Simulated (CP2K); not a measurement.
# C2H8BN2P (SMILES C[B-]([NH3+])(P)C#N): a first try and a second

Aim: energy and gradient of C2H8BN2P at MNDO.

The calculation is run with CP2K 2026.2.

2 further runs of the same task are left out: 2 set aside as unsound or not needed.

## 1. The structure to begin with

C2H8BN2P has 14 atoms, charge 0, and is taken as a singlet. SMILES: `C[B-]([NH3+])(P)C#N`. Geometry: relaxed at GFN2-xTB. This is one conformer, not always the lowest.

Bond lengths: C1–B2 1.617 Å, B2–N3 1.656 Å, B2–P4 2.001 Å, B2–C5 1.544 Å, C5–N6 1.149 Å, C1–H7 1.091 Å, C1–H8 1.088 Å, C1–H9 1.091 Å, N3–H10 1.017 Å, N3–H11 1.018 Å, N3–H12 1.018 Å, P4–H13 1.387 Å, P4–H14 1.382 Å. Some angles: C1–B2–N3 106.9°, C1–B2–P4 115.6°, C1–B2–C5 113.9°, N3–B2–P4 104.0°, N3–B2–C5 105.4°, P4–B2–C5 110.0°, B2–C5–N6 179.2°, B2–C1–H7 112.0°, B2–C1–H8 111.4°, B2–C1–H9 112.2°.

## 2. Try one

Input file run.inp:

```
&FORCE_EVAL
   METHOD Quickstep
   &DFT
      &QS
         METHOD MNDO
         EPS_DEFAULT 1.0E-10
         &SE
            &COULOMB
               CUTOFF [angstrom] 50
               RC_RANGE [angstrom] 0
            &END
            &EXCHANGE
               CUTOFF [angstrom] 50
               RC_RANGE [angstrom] 0
            &END
         &END
      &END
      &POISSON
         PERIODIC NONE
         POISSON_SOLVER ANALYTIC
      &END
      &SCF
         SCF_GUESS ATOMIC
         EPS_SCF 1.0E-06
         MAX_SCF 36
         &OT
            MINIMIZER DIIS
            PRECONDITIONER FULL_ALL
         &END
         &OUTER_SCF
            EPS_SCF 1.0E-06
            MAX_SCF 2
         &END
      &END
      &PRINT
         &MOMENTS
            PERIODIC F
            REFERENCE COM
            MAX_MOMENT 1
         &END
         &MO_CUBES
            NLUMO 3
            NHOMO -1
            WRITE_CUBE F
         &END
         &HIRSHFELD OFF
         &END
      &END
   &END
   &SUBSYS
      &CELL
         ABC 15.7 16.5 16.2
         PERIODIC NONE
      &END
      &COORD
         C     -0.608470    -0.594540     1.187950
         B     -0.113770     0.152250    -0.158700
         N      1.383070     0.783670     0.163800
         P      0.190340    -1.033110    -1.742160
         C     -0.989050     1.358750    -0.562970
         N     -1.639060     2.252710    -0.878420
         H      0.070410    -1.394770     1.484840
         H      0.390340    -1.033110    -1.742160
         H     -0.697350     0.091990     2.030810
         H      2.012960     0.023010     0.408480
         H      1.732560     1.256550    -0.667420
         H      1.324790     1.443520     0.936540
         H      0.042170    -2.239780    -1.075160
         H     -1.120590    -1.052720    -2.180200
      &END
      &TOPOLOGY
         &CENTER_COORDINATES
         &END
      &END
   &END
   &PRINT
      &FORCES ON
      &END
   &END
&END

&GLOBAL
   PROJECT_NAME run
   RUN_TYPE ENERGY_FORCE
   PRINT_LEVEL MEDIUM
&END
```

Launch:

```
OMP_NUM_THREADS=1 cp2k.psmp -i run.inp -o run.out
```

Standard output:

```text
CP2K| version string:                                       CP2K version 2026.2
[...]
 GLOBAL| Method name                                                        CP2K
[...]
 GLOBAL| Run type                                                   ENERGY_FORCE
[...]
                             - Atoms:                                         14
[...]
                             - Spherical basis functions:                     32
[...]
 *** WARNING in particle_methods.F:720 :: The distance between the atoms 4 ***
 *** and 8 is only 0.200 angstrom and thus smaller than the threshold of   ***
 *** 0.500 angstrom                                                        ***
[...]
 Number of electrons:                                                         34
[...]
     1 OT DIIS     0.15E+00    0.0     0.35386221       -25.8117012938 -2.58E+01
[...]
    14 OT DIIS     0.15E+00    0.0     0.00000081       -34.4009967152 -1.95E-10
  *** SCF run converged in    14 steps ***
  Core-core repulsion energy [eV]:                           2816.31249124818851
  Core Hamiltonian energy [eV]:                             -1536.57764263250124
  Two-electron integral energy [eV]:                        -4431.66715055959321
  Electronic energy [eV]:                                   -3752.41121791229762
  Total energy [eV]:                                         -936.09872666410899
  Atomic reference energy [eV]:                              1010.51738577167475
  Heat of formation [kcal/mol]:                              1716.13518390487638
[...]
 SE_DIPOLE| Moment [Debye]         -7.30845839       0.83116715       0.44463583
 SE_DIPOLE| Derivative [a.u.]       0.00000000       0.00000000       0.00000000
[...]
 ENERGY| Total FORCE_EVAL ( QS ) energy [hartree]            -34.400996715254813
 FORCES| Atomic forces [hartree/bohr]
 FORCES|   Atom     x               y               z               |f|
 FORCES|      1  7.67950928E-02  4.60552659E-02 -5.35711305E-02   1.04347687E-01
 FORCES|      2 -2.86633290E-02 -1.96781884E-02  3.11098557E-02   4.66544816E-02
 FORCES|      3 -2.05925182E-02 -1.12492028E-02 -1.40033641E-02   2.73256396E-02
 FORCES|      4 -3.86906733E+00  7.19994626E-03  1.38721320E-01   3.87156008E+00
 FORCES|      5  3.84382557E-02 -5.00534223E-02  1.22450098E-02   6.42867393E-02
 FORCES|      6 -2.79188370E-02  3.60979124E-02 -1.19719025E-02   4.71788850E-02
 FORCES|      7 -1.49015891E-02 -1.67157733E-02 -8.30679478E-04   2.24090264E-02
 FORCES|      8  3.84570758E+00  4.01387983E-03 -9.36042078E-02   3.84684867E+00
 FORCES|      9 -3.04552817E-02 -5.30524798E-03  1.50984170E-03   3.09507586E-02
 FORCES|     10  4.07433871E-03  7.50915360E-03  1.57304247E-03   8.68689163E-03
 FORCES|     11  7.96395969E-03  2.48083948E-03  6.52506367E-03   1.05903576E-02
 FORCES|     12  6.35507109E-03 -1.17615751E-03 -2.74326949E-03   7.02109696E-03
 FORCES|     13  2.64485196E-03 -2.47281210E-03 -2.63393858E-03   4.47746291E-03
[...]
```

Wall time 0.54 s (1 thread of Arm Neoverse V2, shared host).

## 3. Reading the log

It ran to the end. The result can't be trusted all the same.

What is wrong: two atoms lie on top of or far too near each other. As the program read them, the closest atoms are 0.20 Å apart, against 1.02 Å in the sound input.

## 4. The mended input

Input file gas.inp:

```
&global
   project_name gas
   run_type ENERGY_FORCE
   print_level MEDIUM
&end

&force_eval
   method Quickstep
   &dft
      &qs
         method MNDO
         eps_default 1.0E-10
         &se
            &coulomb
               cutoff [angstrom] 50
               rc_range [angstrom] 0
            &end
            &exchange
               cutoff [angstrom] 50
               rc_range [angstrom] 0
            &end
         &end
      &end
      &poisson
         periodic NONE
         poisson_solver ANALYTIC
      &end
      &scf
         scf_guess ATOMIC
         eps_scf 1.0E-06
         max_scf 40
         &ot
            minimizer DIIS
            preconditioner FULL_ALL
            linesearch 3PNT
         &end
         &outer_scf
            eps_scf 1.0E-06
            max_scf 10
         &end
      &end
      &print
         &moments
            periodic F
            reference COM
            max_moment 1
         &end
         &mo_cubes
            nlumo 3
            nhomo -1
            write_cube F
         &end
         &hirshfeld OFF
         &end
      &end
   &end
   &subsys
      &cell
         abc 15.7 16.5 16.2
         periodic NONE
      &end
      &coord
         C     -0.608470    -0.594540     1.187950
         B     -0.113770     0.152250    -0.158700
         N      1.383070     0.783670     0.163800
         P      0.190340    -1.033110    -1.742160
         C     -0.989050     1.358750    -0.562970
         N     -1.639060     2.252710    -0.878420
         H      0.070410    -1.394770     1.484840
         H     -1.588020    -1.047530     1.052610
         H     -0.697350     0.091990     2.030810
         H      2.012960     0.023010     0.408480
         H      1.732560     1.256550    -0.667420
         H      1.324790     1.443520     0.936540
         H      0.042170    -2.239780    -1.075160
         H     -1.120590    -1.052720    -2.180200
      &end
      &topology
         &center_coordinates
         &end
      &end
   &end
   &print
      &forces ON
      &end
   &end
&end
```

Launch:

```
OMP_NUM_THREADS=1 cp2k.psmp -i gas.inp -o gas.out
```

Standard output, shortened:

```text
CP2K| version string:                                       CP2K version 2026.2
[...]
 GLOBAL| Method name                                                        CP2K
[...]
 GLOBAL| Run type                                                   ENERGY_FORCE
[...]
                             - Atoms:                                         14
[...]
                             - Spherical basis functions:                     32
[...]
 Number of electrons:                                                         34
[...]
     1 OT DIIS     0.15E+00    0.0     0.34300022       -28.6195625236 -2.86E+01
[...]
     7 OT DIIS     0.15E+00    0.0     0.00000075       -37.1586674852 -3.32E-10
  *** SCF run converged in     7 steps ***
  Core-core repulsion energy [eV]:                           2718.66167578737259
  Core Hamiltonian energy [eV]:                             -1561.78785668883415
  Two-electron integral energy [eV]:                        -4336.02516727329657
  Electronic energy [eV]:                                   -3729.80044032548267
  Total energy [eV]:                                        -1011.13876453811008
  Atomic reference energy [eV]:                              1010.51738577167475
  Heat of formation [kcal/mol]:                               -14.32933590041758
[...]
 SE_DIPOLE| Moment [Debye]         -5.44088450      -0.13693585      -3.37908504
 SE_DIPOLE| Derivative [a.u.]       0.00000000       0.00000000       0.00000000
 *** WARNING in qs_scf_post_se.F:140 :: Printing of MO cube files not ***
 *** implemented for Semi-Empirical method.                           ***
 ENERGY| Total FORCE_EVAL ( QS ) energy [hartree]            -37.158667485270001
[...]
```

It took 0.5 s on 1 thread of Arm Neoverse V2, shared host.

## 5. Outcome

At MNDO:

```
                                 quantity           value
                             total energy    -37.15867 Eh
                            dipole moment          6.41 D
heat of formation at this unrelaxed shape  -14.3 kcal/mol
                 largest force on an atom      3.208 eV/Å
```

In words: The first attempt's energy was +75.040 eV off this one. The largest force is 3.21 eV/Å: the shape isn't a stationary point for this species at this level.
